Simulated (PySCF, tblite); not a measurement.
# CH₂Cl₄F₂, a solvent cluster: infrared bands, interaction energy, NMR shifts and core binding energies, part 3 of 3

tblite 0.8.0 and PySCF 2.14.0. Atoms count from 0, parts from 1. Earlier steps stand in the parts before.

## 8. Nuclear shieldings: LDA/6-31G*

What the job is given:

```
{"job": {"kind": "nmr", "xc": "LDA", "basis": "6-31G*", "pop": false, "scf": {"guess": "minao"}}, "charge": 0, "multiplicity": 1, "parts": [{"atoms": "0-4", "charge": 0, "multiplicity": 1}, {"atoms": "5-6", "charge": 0, "multiplicity": 1}, {"atoms": "7-8", "charge": 0, "multiplicity": 1}]}
Cl     1.470812    -0.089191    -0.991847
C      0.096192    -0.241122     0.136149
Cl    -0.241863     1.355608     0.826525
Cl    -1.317335    -0.815586    -0.763925
Cl     0.506400    -1.385794     1.424376
F      3.109549    -2.640475    -0.451573
H      2.718904    -1.822200    -0.713952
F      2.197926    -4.212190     1.513452
H      2.687950    -3.842439     0.801710
```

Level: GIAO LDA/6-31G* NMR shielding, non-relativistic, gas phase.

Log:

```text
final grid: 92144 points
cycle   1  E = -2071.9019229919  dE =  7.008e-01  |g| = 9.716e-01  |ddm| = 3.058e+00
cycle   2  E = -2062.6276583849  dE =  9.274e+00  |g| = 4.409e+00  |ddm| = 7.750e+00
cycle   3  E = -2071.9468377689  dE = -9.319e+00  |g| = 8.353e-01  |ddm| = 7.545e+00
cycle   4  E = -2072.0727962307  dE = -1.260e-01  |g| = 1.951e-01  |ddm| = 7.258e-01
cycle   5  E = -2072.0779041400  dE = -5.108e-03  |g| = 1.551e-01  |ddm| = 3.579e-01
cycle   6  E = -2072.0823030776  dE = -4.399e-03  |g| = 5.636e-02  |ddm| = 1.705e-01
cycle   7  E = -2072.0829553501  dE = -6.523e-04  |g| = 1.374e-02  |ddm| = 5.629e-02
cycle   8  E = -2072.0829956811  dE = -4.033e-05  |g| = 2.527e-03  |ddm| = 1.446e-02
cycle   9  E = -2072.0829971746  dE = -1.494e-06  |g| = 8.154e-04  |ddm| = 3.834e-03
cycle  10  E = -2072.0829973706  dE = -1.960e-07  |g| = 2.032e-04  |ddm| = 1.513e-03
cycle  11  E = -2072.0829973827  dE = -1.211e-08  |g| = 2.301e-05  |ddm| = 3.191e-04
cycle  12  E = -2072.0829973829  dE = -1.346e-10  |g| = 9.989e-06  |ddm| = 5.009e-05
converged SCF energy = -2072.0829973829

GIAO shielding tensors (ppm)
atom      isotropic    diamagn.    paramagn.     s11        s22        s33       span
  0 Cl     305.497    1144.879    -839.383     -6.560     30.267    892.783    899.344
  1 C       56.827     251.369    -194.543     54.059     57.921     58.500      4.441
  2 Cl     265.340    1144.552    -879.211    -37.184    -19.626    852.830    890.014
  3 Cl     261.537    1144.554    -883.017    -43.680    -20.439    848.730    892.409
  4 Cl     246.179    1144.778    -898.598    -44.758    -38.276    821.572    866.330
  5 F      401.497     468.687     -67.189    346.450    372.518    485.524    139.074
  6 H       27.454      24.679       2.775     16.949     19.407     46.006     29.057
  7 F      412.554     472.551     -59.997    361.840    387.026    488.797    126.957
  8 H       27.972      26.020       1.952     17.486     21.242     45.188     27.702

== part 1 alone, relaxed ==
final grid: 58192 points
cycle   1  E = -1872.4462051851  dE =  6.576e-01  |g| = 5.589e-01  |ddm| = 2.807e+00
cycle   2  E = -1872.0197666079  dE =  4.264e-01  |g| = 1.501e+00  |ddm| = 1.622e+00
cycle   3  E = -1872.5235472520  dE = -5.038e-01  |g| = 6.963e-02  |ddm| = 1.161e+00
cycle   4  E = -1872.5246931340  dE = -1.146e-03  |g| = 3.110e-02  |ddm| = 1.385e-01
cycle   5  E = -1872.5249531368  dE = -2.600e-04  |g| = 2.213e-03  |ddm| = 4.080e-02
cycle   6  E = -1872.5249544177  dE = -1.281e-06  |g| = 3.167e-04  |ddm| = 2.946e-03
cycle   7  E = -1872.5249544457  dE = -2.798e-08  |g| = 8.969e-06  |ddm| = 4.997e-04
cycle   8  E = -1872.5249544457  dE = -1.137e-11  |g| = 5.519e-06  |ddm| = 1.998e-05
converged SCF energy = -1872.5249544457

GIAO shielding tensors (ppm)
atom      isotropic    diamagn.    paramagn.     s11        s22        s33       span
  0 Cl     280.631    1144.059    -863.428    -12.076    -12.040    866.011    878.087
  1 C       58.759     249.945    -191.187     58.741     58.766     58.769      0.028
  2 Cl     280.482    1144.059    -863.577    -12.325    -12.316    866.089    878.415
  3 Cl     280.143    1144.059    -863.916    -12.941    -12.905    866.276    879.217
  4 Cl     280.510    1144.060    -863.550    -12.274    -12.213    866.018    878.292

== part 2 alone, relaxed ==
final grid: 16976 points
cycle   1  E = -99.7069145800  dE =  1.426e-02  |g| = 5.943e-01  |ddm| = 8.655e-01
cycle   2  E = -99.6216975127  dE =  8.522e-02  |g| = 9.633e-01  |ddm| = 8.467e-01
cycle   3  E = -99.7637794019  dE = -1.421e-01  |g| = 1.207e-02  |ddm| = 5.315e-01
cycle   4  E = -99.7638049572  dE = -2.556e-05  |g| = 3.410e-03  |ddm| = 8.429e-03
cycle   5  E = -99.7638070253  dE = -2.068e-06  |g| = 4.365e-04  |ddm| = 2.071e-03
cycle   6  E = -99.7638070579  dE = -3.264e-08  |g| = 9.293e-06  |ddm| = 2.494e-04
cycle   7  E = -99.7638070580  dE = -2.714e-11  |g| = 1.931e-06  |ddm| = 1.194e-05
converged SCF energy = -99.7638070580

GIAO shielding tensors (ppm)
atom      isotropic    diamagn.    paramagn.     s11        s22        s33       span
  0 F      407.904     467.796     -59.892    370.835    370.835    482.042    111.207
  1 H       29.712      25.932       3.780     23.151     23.151     42.834     19.684
```

Wall time 17 s (1 thread of Intel Xeon Platinum 8375C at 2.90GHz, shared host); peak memory 0.66 GiB.

In short: σ C1 56.8, Cl4 246, Cl3 262, Cl2 265, H6 27.45, H8 27.97 ppm.

## 9. Side by side: NMR shifts

Isotropic shieldings (ppm) of some atoms, chosen among heavy atoms and hydrogens apart, with basis size and wall time:

| run | C1 | H6 | H8 | Cl4 | Cl3 | Cl2 | Cl0 | functions | time |
| --- | --- | --- | --- | --- | --- | --- | --- | --- | --- |
| PBE0/pcSseg-1 | 47.6 | 25.55 | 26.46 | 287 | 302 | 305 | 343 | 157 | 23 s |
| BLYP/cc-pVDZ in cyclohexane | 41.4 | 26.95 | 27.74 | 314 | 324 | 328 | 351 | 124 | 12 s |
| LDA/6-31G* | 56.8 | 27.45 | 27.97 | 246 | 262 | 265 | 305 | 118 | 17 s |

## 10. Summary of results

The summary covers parts 1 to 3.

| quantity | value |
| --- | --- |
| binding energy (GFN2-xTB) | -9.17 kcal/mol |
| strongest single infrared mode (GFN2-xTB) | 516 cm⁻¹ |
| interaction energy, counterpoise (PBE0-D3(BJ)/def2-SVPD) | -8.44 kcal/mol |
| superposition error | 1.92 kcal/mol |
| binding energy (with deformation) | -7.90 kcal/mol |
| ΔG of binding, 298 K, 1 atm (xTB thermal terms) | +8.2 kcal/mol |
| ¹³C shifts against TMS (PBE0/pcSseg-1) | 139.3 ppm |
| ¹H shifts against TMS (PBE0/pcSseg-1) | 6.17, 5.26 ppm |
| ³⁵Cl shifts against HCl (PBE0/pcSseg-1) | 662, 648, 645, 607 ppm |
| ¹⁹F shifts against CFCl3 (PBE0/pcSseg-1) | -226.4, -238.1 ppm |
| largest proton shift on binding | H6, +3.26 ppm |
| F1s binding energies, SCAN/pcX-2 | F5 693.86, F7 692.78 eV |
| Cl2p binding energies, SCAN/pcX-2 (standing for 1 of 4 atoms) | Cl0 208.33 eV |
| range of the shielding of Cl4 | 246 to 314 ppm |

What this shows: In the structure that the search hands on, at its xTB geometry, the leading contact, judged by the atoms' radii, is H8···F5 (hydrogen bond, 1.79 Å). Further contacts there: H6···Cl0 (hydrogen bond, 2.15 Å). No mode is imaginary at GFN2-xTB; the softest lies at 2 cm⁻¹. The attractive terms split as electrostatic 49 %, orbital 45 %, dispersion 6 %, against 12.83 kcal/mol of Pauli repulsion. The terms sum to the uncorrected energy, so the orbital term holds the superposition error. The superposition error is 23 % of the corrected value, so this basis is small for the task. Pairs sum to -7.22 kcal/mol; the many-body rest, -1.22, is cooperative. With harmonic xTB thermal terms the free energy of binding in the gas phase is about +8.2 kcal/mol; soft modes make that rough. The geometry is that of tight binding, not a minimum at this level, so the binding values are rough. C1 stands next to heavy halogen, whose spin-orbit shielding this run leaves out, so the computed shift lies too far downfield, most of all for carbon beside Br or I. On binding (GIAO PBE0/pcSseg-1 NMR shielding, non-relativistic, gas phase), H6 moves most among the protons, 3.26 ppm downfield.
